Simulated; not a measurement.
# AsGe2H7O: relaxing the atoms

Aim: for AsGe2H7O, one run (relaxing the atoms).

Method: DFT PBE0, Gaussian basis def2-svp.

## Step 1: Starting point

Bond lengths: As1–O2 1.838 Å, As1–Ge3 2.398 Å, As1–Ge4 2.398 Å, O2–H5 0.990 Å, Ge3–H6 1.550 Å, Ge3–H7 1.550 Å, Ge3–H8 1.550 Å, Ge4–H9 1.550 Å, Ge4–H10 1.550 Å, Ge4–H11 1.550 Å. Angles (14 of 16 angles, heavy atoms first): O2–As1–Ge3 92.2°, O2–As1–Ge4 92.3°, Ge3–As1–Ge4 92.0°, As1–O2–H5 104.5°, As1–Ge3–H6 109.5°, As1–Ge3–H7 109.3°, As1–Ge3–H8 109.4°, As1–Ge4–H9 109.4°, As1–Ge4–H10 109.4°, As1–Ge4–H11 109.4°, H6–Ge3–H7 109.4°, H6–Ge3–H8 109.5°, H7–Ge3–H8 109.7°, H9–Ge4–H10 109.5°.

Coordinates:

```xyz
11

As   -0.3946   -1.1978   -0.5525
O    -0.4420   -1.5840    1.2444
Ge    1.7981   -0.2420   -0.3827
Ge   -1.4401    0.9350   -0.2195
H    -1.3363   -1.9837    1.3892
H     1.8674    0.6719    0.8674
H     2.0918    0.5972   -1.6523
H     2.8465   -1.3760   -0.2524
H    -2.9537    0.7310    0.0441
H    -0.7944    1.6414    0.9999
H    -1.2429    1.8069   -1.4857
```

## Step 2: Relaxing the atoms: AsGe2H7O

input.yaml

```yaml
crystal:
  periodic: [false, false, false]
  atoms:
    - { symbol: As, position_ang: [-0.394561, -1.197764, -0.552462] }
    - { symbol: O, position_ang: [-0.441969, -1.583966, 1.244367] }
    - { symbol: Ge, position_ang: [1.798082, -0.241971, -0.382681] }
    - { symbol: Ge, position_ang: [-1.440073, 0.935036, -0.219502] }
    - { symbol: H, position_ang: [-1.336273, -1.983689, 1.389236] }
    - { symbol: H, position_ang: [1.867449, 0.671934, 0.867407] }
    - { symbol: H, position_ang: [2.091846, 0.597171, -1.652261] }
    - { symbol: H, position_ang: [2.846543, -1.376008, -0.252401] }
    - { symbol: H, position_ang: [-2.9537, 0.730953, 0.044145] }
    - { symbol: H, position_ang: [-0.7944, 1.64141, 0.999856] }
    - { symbol: H, position_ang: [-1.242944, 1.806895, -1.485705] }
basis:
  gaussian: { orbitals: def2-svp }
hamiltonian:
  xc: pbe0
magnetization:
  spin_polarized: false
relax:
  f_tol: 0.02
  max_steps: 100
scf:
  lower_state_search: "off"
```

On the command line:

```sh
$ dft run input.yaml --threads 2 --pin off --max-ram 8192MiB --backend cpu --events-out ev --progress --plain --runs-dir out
```

The log of the run, shortened:

```text
[...]
Functional definition: PBE0
[...]
1530 factors; integrals over basis functions are off by at most 3.9e-4 eV
[...]
mean field -175991.83583758 eV, -6467.5806754803 hartree, gradient 2.9e-6 eV, S^2 0.000000; 0 other end points of the search recorded, 0 dependent functions left out
[...]
reference -175991.83586845 eV, -6467.5806766145 hartree; 56, 56 occupied and 89, 89 virtual orbitals, 1530 factors
relax step   1: F+E_penalty+E_count = -175991.83583758 eV  Δ(F+E_penalty+E_count) = +0.000e0 eV  max|allowed force component| = 1.181e0 eV/Å  Δτ_max = 0.0000 Å  (16 SCF iters, accepted)
[...]
relax step   3: F+E_penalty+E_count = -175991.87988816 eV  Δ(F+E_penalty+E_count) = +5.754e-3 eV  max|allowed force component| = 1.190e0 eV/Å  Δτ_max = 0.1253 Å  (20 SCF iters, rejected (line search))
[...]
relax step   5: F+E_penalty+E_count = -175991.91567960 eV  Δ(F+E_penalty+E_count) = -8.594e-3 eV  max|allowed force component| = 8.854e-2 eV/Å  Δτ_max = 0.1000 Å  (19 SCF iters, accepted)
[...]
relax step   7: F+E_penalty+E_count = -175991.91801538 eV  Δ(F+E_penalty+E_count) = +2.728e-3 eV  max|allowed force component| = 2.945e-1 eV/Å  Δτ_max = 0.0753 Å  (19 SCF iters, rejected (line search))
[...]
relax step   9: F+E_penalty+E_count = -175991.92163970 eV  Δ(F+E_penalty+E_count) = -2.011e-5 eV  max|allowed force component| = 1.769e-1 eV/Å  Δτ_max = 0.0573 Å  (20 SCF iters, accepted)
[...]
relax step  10: F+E_penalty+E_count = -175991.92213079 eV  Δ(F+E_penalty+E_count) = -4.911e-4 eV  max|allowed force component| = 2.862e-2 eV/Å  Δτ_max = 0.0142 Å  (20 SCF iters, accepted)
[...]
relax step  11: F+E_penalty+E_count = -175991.92226816 eV  Δ(F+E_penalty+E_count) = -1.374e-4 eV  max|allowed force component| = 1.049e-2 eV/Å  Δτ_max = 0.0136 Å  (20 SCF iters, accepted)
Total energy: -175991.92229910 eV, -6467.5838528826 hartree
Atom 0 at    -0.451725    -1.096675    -0.518332 Å, force    -0.003969    -0.010495     0.000321 eV/Å
Atom 1 at    -0.564312    -1.528828     1.260048 Å, force     0.002635     0.007454    -0.002853 eV/Å
Atom 2 at     1.827038    -0.269591    -0.338917 Å, force     0.000783     0.003518     0.004240 eV/Å
Atom 3 at    -1.517956     1.070961    -0.238248 Å, force     0.002064     0.004543     0.005165 eV/Å
Atom 4 at    -0.951400    -2.410643     1.315950 Å, force     0.000246    -0.001481    -0.003787 eV/Å
Atom 5 at     1.978234     0.665389     0.873975 Å, force     0.000585     0.000691    -0.000738 eV/Å
Atom 6 at     2.208249     0.484948    -1.628924 Å, force    -0.000827    -0.001160    -0.001601 eV/Å
Atom 7 at     2.760779    -1.482299    -0.170542 Å, force    -0.002285    -0.000423     0.000352 eV/Å
Atom 8 at    -3.003692     0.824379     0.082240 Å, force     0.000792    -0.001740    -0.001182 eV/Å
Atom 9 at    -0.873393     1.865463     0.911813 Å, force    -0.001080     0.000194     0.000471 eV/Å
Atom 10 at    -1.411821     1.876898    -1.549065 Å, force     0.001056    -0.001101    -0.000388 eV/Å
Dipole moment:    -0.070516    -0.151047    -0.114665 e Å
Checks for a lower state left out: stability, starts, cluster_reference, orbital_swaps, neighbouring_geometries, increment
```

Wall time 68 s (2 threads of Intel Xeon at 2.30GHz, shared host); peak memory 0.43 GiB.

Relaxation path:

| step | energy from step 1 (eV) | largest force component (eV/Å) |
| --- | --- | --- |
| 1 | 0.0000 | 1.1812 |
| 2 | -0.0498 | 0.7517 |
| 3 | -0.0440 | 1.1898 |
| 4 | -0.0712 | 0.2966 |
| 5 | -0.0798 | 0.0885 |
| 6 | -0.0849 | 0.0605 |
| 7 | -0.0822 | 0.2945 |
| 8 | -0.0858 | 0.0140 |
| 9 | -0.0858 | 0.1769 |
| 10 | -0.0863 | 0.0286 |
| 11 | -0.0864 | 0.0105 |

Step 1 is the start. Steps 3, 7 were tried and not accepted.

Before: Bond lengths: As1–O2 1.838 Å, As1–Ge3 2.398 Å, As1–Ge4 2.398 Å, O2–H5 0.990 Å, Ge3–H6 1.550 Å, Ge3–H7 1.550 Å, Ge3–H8 1.550 Å, Ge4–H9 1.550 Å, Ge4–H10 1.550 Å, Ge4–H11 1.550 Å. Angles (14 of 16 angles, heavy atoms first): O2–As1–Ge3 92.2°, O2–As1–Ge4 92.3°, Ge3–As1–Ge4 92.0°, As1–O2–H5 104.5°, As1–Ge3–H6 109.5°, As1–Ge3–H7 109.3°, As1–Ge3–H8 109.4°, As1–Ge4–H9 109.4°, As1–Ge4–H10 109.4°, As1–Ge4–H11 109.4°, H6–Ge3–H7 109.4°, H6–Ge3–H8 109.5°, H7–Ge3–H8 109.7°, H9–Ge4–H10 109.5°.

After: Bond lengths: As1–O2 1.834 Å, As1–Ge3 2.431 Å, As1–Ge4 2.432 Å, O2–H5 0.965 Å, Ge3–H6 1.539 Å, Ge3–H7 1.542 Å, Ge3–H8 1.540 Å, Ge4–H9 1.540 Å, Ge4–H10 1.539 Å, Ge4–H11 1.542 Å. Angles (14 of 16 angles, heavy atoms first): O2–As1–Ge3 93.8°, O2–As1–Ge4 94.1°, Ge3–As1–Ge4 95.7°, As1–O2–H5 107.2°, As1–Ge3–H6 110.9°, As1–Ge3–H7 109.7°, As1–Ge3–H8 108.0°, As1–Ge4–H9 107.7°, As1–Ge4–H10 111.3°, As1–Ge4–H11 109.7°, H6–Ge3–H7 109.7°, H6–Ge3–H8 109.4°, H7–Ge3–H8 109.1°, H9–Ge4–H10 109.3°.

## Step 3: Results

```
step  energy (eV)  charge  2S+1 typed  ⟨S²⟩  dipole (D)  time
   2  -175991.922       0           1  0.00        0.97  68 s
```

**Reading.** The values hold for the settings typed; their convergence was not tested in this session.
